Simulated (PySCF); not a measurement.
# C₂H₉GeP: core binding energies at several levels of theory, part 2 of 2

PySCF 2.14.0. Atoms count from 0.

## Step 8: Core-electron binding energies: SCAN, X2C

Job settings and geometry (Å):

```
{"job": {"kind": "xps", "basis": "pcX-1"}, "charge": 0, "multiplicity": 1}
C     -0.288758     1.587189    -0.505701
Ge     0.006385    -0.000189     0.597283
C     -1.223680    -1.429958     0.084463
P      2.181613    -0.822688     0.402253
H     -1.320747     1.951060    -0.386176
H     -0.124524     1.344725    -1.566139
H      0.402442     2.393368    -0.220780
H     -0.195897     0.353340     2.089083
H     -1.086919    -2.307106     0.733157
H     -1.041504    -1.735035    -0.956757
H     -2.266001    -1.088540     0.170689
H      2.182512    -0.725663    -1.025679
H      2.787524     0.462418     0.567588
```

With the program's defaults for keys left out, this is: delta-SCF UKS SCAN, pcX-1 on the ionised atom, pcseg-1 elsewhere, spin-free X2C.

What it wrote:

```text
ground state, core basis on atom 0 (C), 128 functions
  cycle   1  E = -2517.58594214  |g| = 5.09e-01
  cycle   2  E = -2517.52914166  |g| = 6.73e-01
  cycle   3  E = -2517.65651075  |g| = 4.75e-02
  cycle   4  E = -2517.65717546  |g| = 2.35e-02
  cycle   5  E = -2517.65736915  |g| = 6.02e-03
  cycle   6  E = -2517.65738369  |g| = 2.54e-03
  cycle   7  E = -2517.65738531  |g| = 6.92e-04
  cycle   8  E = -2517.65738508  |g| = 1.72e-04
  E(ground) = -2517.81379581 Eh
hole in C 1s of atom 0
  cycle   1  E = -2506.42050425  |g| = 1.50e+00
  cycle   2  E = -2505.64312353  |g| = 1.82e+00
  cycle   3  E = -2506.91771330  |g| = 3.81e-01
  cycle   4  E = -2506.96489128  |g| = 2.03e-01
  cycle   5  E = -2506.99535337  |g| = 4.52e-02
  cycle   6  E = -2506.99664508  |g| = 8.06e-03
  cycle   7  E = -2506.99668929  |g| = 3.99e-03
  cycle   8  E = -2506.99670153  |g| = 1.27e-03
  cycle   9  E = -2506.99670268  |g| = 7.90e-04
  cycle  10  E = -2506.99670458  |g| = 2.78e-04
  E(ion) = -2507.15226447 Eh   <S^2> = 0.7679   hole on atom = 1.000   binding energy = 290.115 eV
ground state, core basis on atom 3 (P), 140 functions
  cycle   1  E = -2517.77195972  |g| = 2.16e-01
  cycle   2  E = -2517.77116625  |g| = 6.84e-02
  cycle   3  E = -2517.77034957  |g| = 8.71e-02
  cycle   4  E = -2517.77268119  |g| = 3.64e-03
  cycle   5  E = -2517.77268244  |g| = 2.05e-03
  cycle   6  E = -2517.77268686  |g| = 2.28e-04
  E(ground) = -2517.89829811 Eh
hole in P 1s of atom 3
  cycle   1  E = -2437.62415575  |g| = 4.71e+00
  cycle   2  E = -2437.83492683  |g| = 2.11e+00
  cycle   3  E = -2438.30182243  |g| = 8.57e-01
  cycle   4  E = -2438.70956925  |g| = 3.22e-01
  cycle   5  E = -2438.77185826  |g| = 9.24e-02
  cycle   6  E = -2438.77615524  |g| = 3.24e-02
  cycle   7  E = -2438.77669636  |g| = 8.69e-03
  cycle   8  E = -2438.77673149  |g| = 3.78e-03
  cycle   9  E = -2438.77674232  |g| = 1.14e-03
  cycle  10  E = -2438.77674300  |g| = 2.86e-04
  E(ion) = -2438.90439816 Eh   <S^2> = 0.7520   hole on atom = 1.000   binding energy = 2149.534 eV
hole in P 2p of atom 3
  cycle   1  E = -2512.35945246  |g| = 1.38e+00
  cycle   2  E = -2512.23974523  |g| = 1.17e+00
  cycle   3  E = -2512.69761403  |g| = 2.78e-01
  cycle   4  E = -2512.74365837  |g| = 1.12e-01
  cycle   5  E = -2512.75048898  |g| = 3.80e-02
  cycle   6  E = -2512.75133578  |g| = 9.13e-03
  cycle   7  E = -2512.75137893  |g| = 3.88e-03
  cycle   8  E = -2512.75138874  |g| = 1.35e-03
  cycle   9  E = -2512.75139175  |g| = 7.42e-04
  cycle  10  E = -2512.75139099  |g| = 2.36e-04
  E(ion) = -2512.88848217 Eh   <S^2> = 0.7535   hole on atom = 1.002   binding energy = 136.324 eV
  2p3/2 = 136.100 eV   2p1/2 = 136.988 eV
```

It took 17 s on 1 thread of Arm Neoverse V1, shared host; peak memory 0.43 GiB.

Binding energies by hole, beside the orbital energy of the ground state; the difference holds orbital relaxation and, for a density functional, its self-interaction error:

| hole | stands for | environment | ΔSCF (eV; 2p as the shell's mean) | −ε (eV) | ⟨S²⟩ |
| --- | --- | --- | --- | --- | --- |
| C1s on C0 | C0, C2 | methyl carbon bonded to Ge | 290.12 | 273.4 | 0.768 |
| P1s on P3 | P3 | phosphorus bonded to Ge, 2 H | 2149.53 | 2092.5 | 0.752 |
| P2p on P3 | P3 | phosphorus bonded to Ge, 2 H | 136.40 | 125.5 | 0.753 |

Each hole run stands for the others of its class of like atoms.

With the spin-orbit splitting: P3 2p3/2 136.10, 2p1/2 136.99 eV. The table gives each 2p level as the mean over the whole 2p shell (two parts 2p3/2, one part 2p1/2), which differs a little from the single hole in the log.

## Step 9: X-ray photoelectron lines: SCAN, X2C

Settings changed since step 8:

```diff
@@ -1,2 +1,2 @@
-{"job": {"kind": "xps", "basis": "pcX-1"}, "charge": 0, "multiplicity": 1}
+{"job": {"kind": "xps", "basis": "def2-TZVP"}, "charge": 0, "multiplicity": 1}
 C     -0.288758     1.587189    -0.505701
```

Level: delta-SCF UKS SCAN, def2-TZVP on the ionised atom, pcseg-1 elsewhere, spin-free X2C.

What it wrote:

```text
ground state, core basis on atom 0 (C), 135 functions
  cycle   1  E = -2517.60138448  |g| = 5.23e-01
  cycle   2  E = -2517.53974439  |g| = 6.95e-01
  cycle   3  E = -2517.67556736  |g| = 5.10e-02
  cycle   4  E = -2517.67635458  |g| = 2.43e-02
  cycle   5  E = -2517.67655526  |g| = 6.43e-03
  cycle   6  E = -2517.67657140  |g| = 2.62e-03
  cycle   7  E = -2517.67657318  |g| = 7.22e-04
  cycle   8  E = -2517.67657441  |g| = 2.05e-04
  E(ground) = -2517.83342747 Eh
hole in C 1s of atom 0
  cycle   1  E = -2506.43789268  |g| = 1.47e+00
  cycle   2  E = -2505.71040143  |g| = 1.67e+00
  cycle   3  E = -2506.89646708  |g| = 4.26e-01
  cycle   4  E = -2506.97051857  |g| = 1.97e-01
  cycle   5  E = -2506.99865180  |g| = 4.41e-02
  cycle   6  E = -2506.99986525  |g| = 8.55e-03
  cycle   7  E = -2506.99991645  |g| = 3.63e-03
  cycle   8  E = -2506.99992681  |g| = 1.40e-03
  cycle   9  E = -2506.99992824  |g| = 7.43e-04
  cycle  10  E = -2506.99992904  |g| = 3.14e-04
  E(ion) = -2507.15563380 Eh   <S^2> = 0.7666   hole on atom = 1.000   binding energy = 290.558 eV
ground state, core basis on atom 3 (P), 137 functions
  cycle   1  E = -2517.69349556  |g| = 4.24e-02
  cycle   2  E = -2517.69288559  |g| = 5.84e-02
  cycle   3  E = -2517.69411414  |g| = 7.44e-03
  cycle   4  E = -2517.69412364  |g| = 2.77e-03
  cycle   5  E = -2517.69412900  |g| = 3.14e-04
  E(ground) = -2517.82131824 Eh
hole in P 1s of atom 3
  cycle   1  E = -2437.52357881  |g| = 3.19e+00
  cycle   2  E = -2436.89278483  |g| = 1.99e+00
  cycle   3  E = -2437.50197124  |g| = 1.15e+00
  cycle   4  E = -2438.52412092  |g| = 2.03e-01
  cycle   5  E = -2438.53896919  |g| = 1.27e-01
  cycle   6  E = -2438.54907861  |g| = 2.47e-02
  cycle   7  E = -2438.54940923  |g| = 1.15e-02
  cycle   8  E = -2438.54948486  |g| = 2.86e-03
  cycle   9  E = -2438.54948959  |g| = 1.14e-03
  cycle  10  E = -2438.54948952  |g| = 4.05e-04
  E(ion) = -2438.67857688 Eh   <S^2> = 0.7519   hole on atom = 1.000   binding energy = 2153.584 eV
hole in P 2p of atom 3
  cycle   1  E = -2512.27608019  |g| = 1.33e+00
  cycle   2  E = -2512.02495474  |g| = 1.16e+00
  cycle   3  E = -2512.56854749  |g| = 3.57e-01
  cycle   4  E = -2512.65441378  |g| = 1.19e-01
  cycle   5  E = -2512.66176727  |g| = 4.37e-02
  cycle   6  E = -2512.66297367  |g| = 7.71e-03
  cycle   7  E = -2512.66300183  |g| = 4.27e-03
  cycle   8  E = -2512.66301742  |g| = 1.34e-03
  cycle   9  E = -2512.66301798  |g| = 7.11e-04
  cycle  10  E = -2512.66301972  |g| = 3.16e-04
  E(ion) = -2512.80296435 Eh   <S^2> = 0.7535   hole on atom = 1.002   binding energy = 136.556 eV
  2p3/2 = 136.336 eV   2p1/2 = 137.210 eV
```

Run time: 19 s. Hardware: 1 thread of Arm Neoverse V1, shared host; peak memory 0.44 GiB.

Binding energies by hole, beside the orbital energy of the ground state; the difference holds orbital relaxation and, for a density functional, its self-interaction error:

| hole | stands for | environment | ΔSCF (eV; 2p as the shell's mean) | −ε (eV) | ⟨S²⟩ |
| --- | --- | --- | --- | --- | --- |
| C1s on C0 | C0, C2 | methyl carbon bonded to Ge | 290.56 | 273.4 | 0.767 |
| P1s on P3 | P3 | phosphorus bonded to Ge, 2 H | 2153.58 | 2093.6 | 0.752 |
| P2p on P3 | P3 | phosphorus bonded to Ge, 2 H | 136.63 | 125.6 | 0.753 |

Each hole run stands for the others of its class of like atoms.

With the spin-orbit splitting: P3 2p3/2 136.34, 2p1/2 137.21 eV. The table gives each 2p level as the mean over the whole 2p shell (two parts 2p3/2, one part 2p1/2), which differs a little from the single hole in the log.

## Step 10: Core-electron binding energies: SCAN, non-relativistic

Settings changed since step 9:

```diff
@@ -1,2 +1,2 @@
-{"job": {"kind": "xps", "basis": "def2-TZVP"}, "charge": 0, "multiplicity": 1}
+{"job": {"kind": "xps", "x2c": false}, "charge": 0, "multiplicity": 1}
 C     -0.288758     1.587189    -0.505701
```

With the program's defaults for keys left out, this is: delta-SCF UKS SCAN, pcX-2 on the ionised atom, pcseg-1 elsewhere, non-relativistic.

What it wrote:

```text
ground state, core basis on atom 0 (C), 149 functions
  cycle   1  E = -2499.60196756  |g| = 5.53e-01
  cycle   2  E = -2499.53714099  |g| = 7.22e-01
  cycle   3  E = -2499.68149515  |g| = 5.52e-02
  cycle   4  E = -2499.68230162  |g| = 2.75e-02
  cycle   5  E = -2499.68256345  |g| = 7.07e-03
  cycle   6  E = -2499.68258357  |g| = 3.20e-03
  cycle   7  E = -2499.68258324  |g| = 8.33e-04
  cycle   8  E = -2499.68258560  |g| = 2.17e-04
  E(ground) = -2499.83754448 Eh
hole in C 1s of atom 0
  cycle   1  E = -2488.44739985  |g| = 1.50e+00
  cycle   2  E = -2487.67116407  |g| = 1.84e+00
  cycle   3  E = -2488.95158582  |g| = 3.69e-01
  cycle   4  E = -2488.99412653  |g| = 2.06e-01
  cycle   5  E = -2489.02480259  |g| = 4.49e-02
  cycle   6  E = -2489.02593768  |g| = 8.42e-03
  cycle   7  E = -2489.02597364  |g| = 5.41e-03
  cycle   8  E = -2489.02599625  |g| = 1.30e-03
  cycle   9  E = -2489.02599650  |g| = 8.10e-04
  cycle  10  E = -2489.02599775  |g| = 3.44e-04
  E(ion) = -2489.18000856 Eh   <S^2> = 0.7680   hole on atom = 1.000   binding energy = 290.006 eV
ground state, core basis on atom 3 (P), 160 functions
  cycle   1  E = -2499.71176409  |g| = 4.87e-02
  cycle   2  E = -2499.71135043  |g| = 5.65e-02
  cycle   3  E = -2499.71215618  |g| = 8.42e-03
  cycle   4  E = -2499.71217824  |g| = 3.55e-03
  cycle   5  E = -2499.71218124  |g| = 6.54e-04
  cycle   6  E = -2499.71218190  |g| = 1.12e-04
  E(ground) = -2499.83776344 Eh
hole in P 1s of atom 3
  cycle   1  E = -2419.78625951  |g| = 4.68e+00
  cycle   2  E = -2419.50718573  |g| = 2.30e+00
  cycle   3  E = -2419.92433774  |g| = 1.17e+00
  cycle   4  E = -2420.85817791  |g| = 3.48e-01
  cycle   5  E = -2420.92374067  |g| = 1.29e-01
  cycle   6  E = -2420.93232906  |g| = 4.44e-02
  cycle   7  E = -2420.93330102  |g| = 1.49e-02
  cycle   8  E = -2420.93341684  |g| = 6.01e-03
  cycle   9  E = -2420.93343445  |g| = 1.61e-03
  cycle  10  E = -2420.93343875  |g| = 4.54e-04
  E(ion) = -2421.05962634 Eh   <S^2> = 0.7520   hole on atom = 1.000   binding energy = 2143.662 eV
hole in P 2p of atom 3
  cycle   1  E = -2494.29934129  |g| = 1.38e+00
  cycle   2  E = -2494.08691521  |g| = 1.23e+00
  cycle   3  E = -2494.62137787  |g| = 3.19e-01
  cycle   4  E = -2494.68323481  |g| = 1.30e-01
  cycle   5  E = -2494.69187604  |g| = 4.50e-02
  cycle   6  E = -2494.69303238  |g| = 1.14e-02
  cycle   7  E = -2494.69310313  |g| = 5.01e-03
  cycle   8  E = -2494.69311775  |g| = 1.38e-03
  cycle   9  E = -2494.69311802  |g| = 8.81e-04
  cycle  10  E = -2494.69312154  |g| = 3.20e-04
  E(ion) = -2494.83040017 Eh   <S^2> = 0.7538   hole on atom = 1.002   binding energy = 136.257 eV
  2p3/2 = 136.032 eV   2p1/2 = 136.911 eV
```

Wall time 18 s (1 thread of Arm Neoverse V1, shared host); peak memory 0.5 GiB.

The holes in one table. −ε is the ground-state orbital energy:

| hole | stands for | environment | ΔSCF (eV; 2p as the shell's mean) | −ε (eV) | ⟨S²⟩ |
| --- | --- | --- | --- | --- | --- |
| C1s on C0 | C0, C2 | methyl carbon bonded to Ge | 290.01 | 273.4 | 0.768 |
| P1s on P3 | P3 | phosphorus bonded to Ge, 2 H | 2143.66 | 2086.9 | 0.752 |
| P2p on P3 | P3 | phosphorus bonded to Ge, 2 H | 136.32 | 125.5 | 0.754 |

Each hole run stands for the others of its class of like atoms.

With the spin-orbit splitting: P3 2p3/2 136.03, 2p1/2 136.91 eV. The table gives each 2p level as the mean over the whole 2p shell (two parts 2p3/2, one part 2p1/2), which differs a little from the single hole in the log.

## Step 11: Outcome

The summary covers parts 1 to 2.

| quantity | value |
| --- | --- |
| point group | C1 |
| rotational constants (main isotopes) | 4.61, 2.49, 1.89 GHz |
| C1s binding energies, SCAN/pcX-2 | C0 290.11 eV |
| P1s binding energies, SCAN/pcX-2 | P3 2149.50 eV |
| P2p binding energies, SCAN/pcX-2 | P3 136.27 eV |
| C1s binding energies, B3LYP/pcX-2 | C0 290.18 eV |
| P1s binding energies, B3LYP/pcX-2 | P3 2147.77 eV |
| P2p binding energies, B3LYP/pcX-2 | P3 136.09 eV |
| C1s binding energies, PBE0/pcX-2 | C0 289.65 eV |
| P1s binding energies, PBE0/pcX-2 | P3 2147.05 eV |
| P2p binding energies, PBE0/pcX-2 | P3 135.85 eV |
| C1s binding energies, PBE/pcX-2 | C0 289.28 eV |
| P1s binding energies, PBE/pcX-2 | P3 2145.79 eV |
| P2p binding energies, PBE/pcX-2 | P3 135.49 eV |
| C1s binding energies, HF/pcX-2 | C0 289.96 eV |
| P1s binding energies, HF/pcX-2 | P3 2150.45 eV |
| P2p binding energies, HF/pcX-2 | P3 135.72 eV |
| C1s binding energies, SCAN/pcX-1 | C0 290.12 eV |
| P1s binding energies, SCAN/pcX-1 | P3 2149.53 eV |
| P2p binding energies, SCAN/pcX-1 | P3 136.40 eV |
| C1s binding energies, SCAN/def2-TZVP | C0 290.56 eV |
| P1s binding energies, SCAN/def2-TZVP | P3 2153.58 eV |
| P2p binding energies, SCAN/def2-TZVP | P3 136.63 eV |
| C1s binding energies, SCAN/pcX-2, non-relativistic | C0 290.01 eV |
| P1s binding energies, SCAN/pcX-2, non-relativistic | P3 2143.66 eV |
| P2p binding energies, SCAN/pcX-2, non-relativistic | P3 136.32 eV |

What this shows: Single values in the summary come from the first sound run of each kind (SCAN/pcX-2), which need not be the best level. The start of the PBE0/def2-SVP relaxation was shaken at random by about 0.01 Å, so part of the energy gained, and of the first lengths quoted, undoes that. Relaxing lowered the energy by 0.177 eV in 6 steps; the close pair that moved most is P3–H12, from 1.357 to 1.430 Å.
